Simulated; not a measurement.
**B3PPd: one candidate structure**

Where does B3PPd go from the start given, cubic perovskite type (Pm-3m, No. 221)?

Method: DFT PBE, scalar-relativistic, plane waves, PAW.

## Step 1: Starting point

The structure is cubic, space group Pm-3m (No. 221). Conventional cell: a = 3.641 Å, b = 3.641 Å, c = 3.641 Å, α = 90.00°, β = 90.00°, γ = 90.00°. B (site symmetry 4/mmm) has 2 Pd at 1.82 Å in its first shell of neighbours. P (site symmetry m-3m) is surrounded by 12 B at 2.57 Å. Pd (site symmetry m-3m) has 6 B at 1.82 Å in its first shell of neighbours.

Coordinates:

```
B P Pd
1.0
     3.64059    0.00000    0.00000
     0.00000    3.64059    0.00000
     0.00000    0.00000    3.64059
B P Pd
3 1 1
Direct
  0.00000 0.50000 0.50000
  0.50000 0.00000 0.50000
  0.50000 0.50000 0.00000
  0.00000 0.00000 0.00000
  0.50000 0.50000 0.50000
```

## Step 2: A first look at the start

input.yaml reads:

```yaml
crystal:
  lattice:
    - [3.6405911246, 0.0, 0.0]
    - [0.0, 3.6405911246, 0.0]
    - [0.0, 0.0, 3.6405911246]
  atoms:
    - { symbol: B, position: [0.0, 0.5, 0.5] }
    - { symbol: B, position: [0.5, 0.0, 0.5] }
    - { symbol: B, position: [0.5, 0.5, 0.0] }
    - { symbol: P, position: [0.0, 0.0, 0.0] }
    - { symbol: Pd, position: [0.5, 0.5, 0.5] }
basis:
  ecutwfc: 420
kpoints:
  mp_grid: { grid: [6, 6, 6] }
hamiltonian:
  xc: pbe
scf:
  occupations: { method: gaussian, width: 0.1 }
  lower_state_search: "off"
output:
  forces: true
  stress: true
  eigenvalues: true
```

The run is started by

```sh
$ dft run input.yaml --threads 1 --pin off --max-ram 2560MiB --backend cpu --events-out ev --progress --plain --runs-dir out
```

Output, cut to the lines that bear on the results:

```text
[...]
SCF converged after 7 iterations
Free energy (F): -8183.957905 eV
[...]
E sigma→0 (E₀):  -8183.949691 eV
Entropy (-TS):   -0.016429 eV (-3.286 meV/atom)
Fermi energy:    15.184334 eV
[...]
--- Forces (eV/Å), atoms counted from 1 ---
  atom   1  B      0.00000000    -0.00000000     0.00000000
  atom   2  B      0.00000000    -0.00000000    -0.00000000
  atom   3  B      0.00000000    -0.00000000    -0.00000000
  atom   4  P     -0.00000000    -0.00000000    -0.00000000
  atom   5  Pd     0.00000000    -0.00000000     0.00000000
[...]
--- Stress (GPa, compression-positive) ---
       86.706547      -0.000000       0.000000
        0.000000      86.706547       0.000000
        0.000000       0.000000      86.706547
  P = ⅓ Tr σ = 86.7065 GPa (867.065 kbar)
--- Band table (eV; the first three rows and the last of 20) ---
  k-point 0: bands = ["-72.9761", "-38.8624", "-38.8624", "-38.8624", "-0.0387", "4.7538", "4.7538", "8.5625", "8.5625", "8.5625", "9.5788", "9.5788", "9.5788", "9.6438", "16.4240", "16.4240", "16.7632", "16.7632", "16.7632", "17.0282", "17.0282"]
[...]
```

It took 1.3 s on 1 thread of Arm Neoverse V2, shared host; peak memory 0.29 GiB.

Read-out: pressure 86.7 GPa, largest force 0.00 eV/Å, gap on this mesh none (metal). With stress or forces this large, a rough relaxation on a coarse mesh goes ahead of the careful one.

[end of part 1 of 3]
